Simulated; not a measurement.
## C2H5BBrP, SMILES C=CB(P)Br: a single point in a Gaussian basis, step by step

Program: the program's Python interface.

Notebook, run cell by cell (the value of a cell's last expression is shown):

In [1]:
```python
import dft as az
from ase import Atoms
import numpy as np
```

In [2]:
```python
atoms = Atoms(["C", "C", "B", "P", "Br", "H", "H", "H", "H", "H"], positions=[
    [-1.7884, 0.2493, 0.8502],
    [-0.9388, -0.0114, -0.1466],
    [0.5933, -0.2763, 0.0888],
    [1.7232, -0.6492, -1.4321],
    [1.402, -0.2554, 1.9265],
    [-1.4618, 0.292, 1.8843],
    [-2.8368, 0.4252, 0.6322],
    [-1.3144, -0.0426, -1.1645],
    [2.965, -0.4447, -0.7066],
    [1.6566, 0.713, -1.9323],
])
c2h5bbrp = az.Crystal.molecule_from_ase(atoms)

job = (
    c2h5bbrp.calculation()
    .basis(gaussian="def2-SVP")
    .functional("pbe")
    .forces()
)
outcome = job.run(threads=1, pin="off")
report = outcome.report
```

In [3]:
```python
type(outcome).__name__, type(report).__name__
```
Out [3]:
```text
('RunOutcome', 'dict')
```

In [4]:
```python
{key: value for key, value in report.items() if isinstance(value, (int, float)) and "ev" in key}
```
Out [4]:
```text
{'free_energy_ev': -82134.75847915288, 'reference_energy_ev': -82134.75847915288}
```

In [5]:
```python
print(f"E = {report['free_energy_ev']:.6f} eV = {report['free_energy_ev'] / 27.211386246:.7f} Ha")
print("converged:", report["converged"], " doubts:", report["published_state_doubts"] or "none")

state = report["mean_field"]["state"]
print(f"mean field: {state['energy']['hartree']:.7f} Ha, <S^2> = {abs(state['spin_squared']):.4f}, stability: {state.get('stability', {}).get('kind')}")
```
```text
E = -82134.758479 eV = -3018.3967012 Ha
converged: True  doubts: none
mean field: -3018.3967012 Ha, <S^2> = 0.0000, stability: minimum
```

In [6]:
```python
symbols = [site.symbol for site in c2h5bbrp.cartesian_sites]
print("forces (eV/A)")
for symbol, f in zip(symbols, report["forces_ev_ang"]):
    print(f"  {symbol:2s} {f[0]:9.4f} {f[1]:9.4f} {f[2]:9.4f}")

charges = report["charge_distribution"]
print("dipole moment", round(4.803205 * float(np.linalg.norm(charges["dipole_moment_e_ang"])), 3), "D")
print("Mulliken:", [(s, round(q, 3)) for s, q in zip(symbols, charges["mulliken_charges_e"])])
```
```text
forces (eV/A)
  C    -0.5090    0.1107    0.0196
  C     1.6858   -0.2934    0.3789
  B    -0.0723    0.2213    0.3640
  P     0.4587    0.2631    0.4230
  Br   -0.5490   -0.1105   -0.8986
  H     0.1665    0.0167    0.5915
  H    -0.6844    0.1443    0.0833
  H    -0.2362   -0.0331   -0.6390
  H    -0.1707   -0.0704   -0.3442
  H    -0.0893   -0.2487    0.0215
dipole moment 1.544 D
Mulliken: [('C', 0.0), ('C', 0.029), ('B', -0.108), ('P', 0.03), ('Br', -0.111), ('H', 0.052), ('H', 0.038), ('H', 0.029), ('H', 0.017), ('H', 0.024)]
```

Caveats:
- Total energies depend on the basis set; only differences at equal settings carry meaning.
- The geometry is a force-field or estimated start, not a minimum of this method, and the basis set is short of its limit.
- Run time: 4.7 s on 1 thread of Arm Neoverse V1, with other jobs on the host, peak memory 0.23 GiB.

(Lines on the test bed's own set-up are left out of the output.)
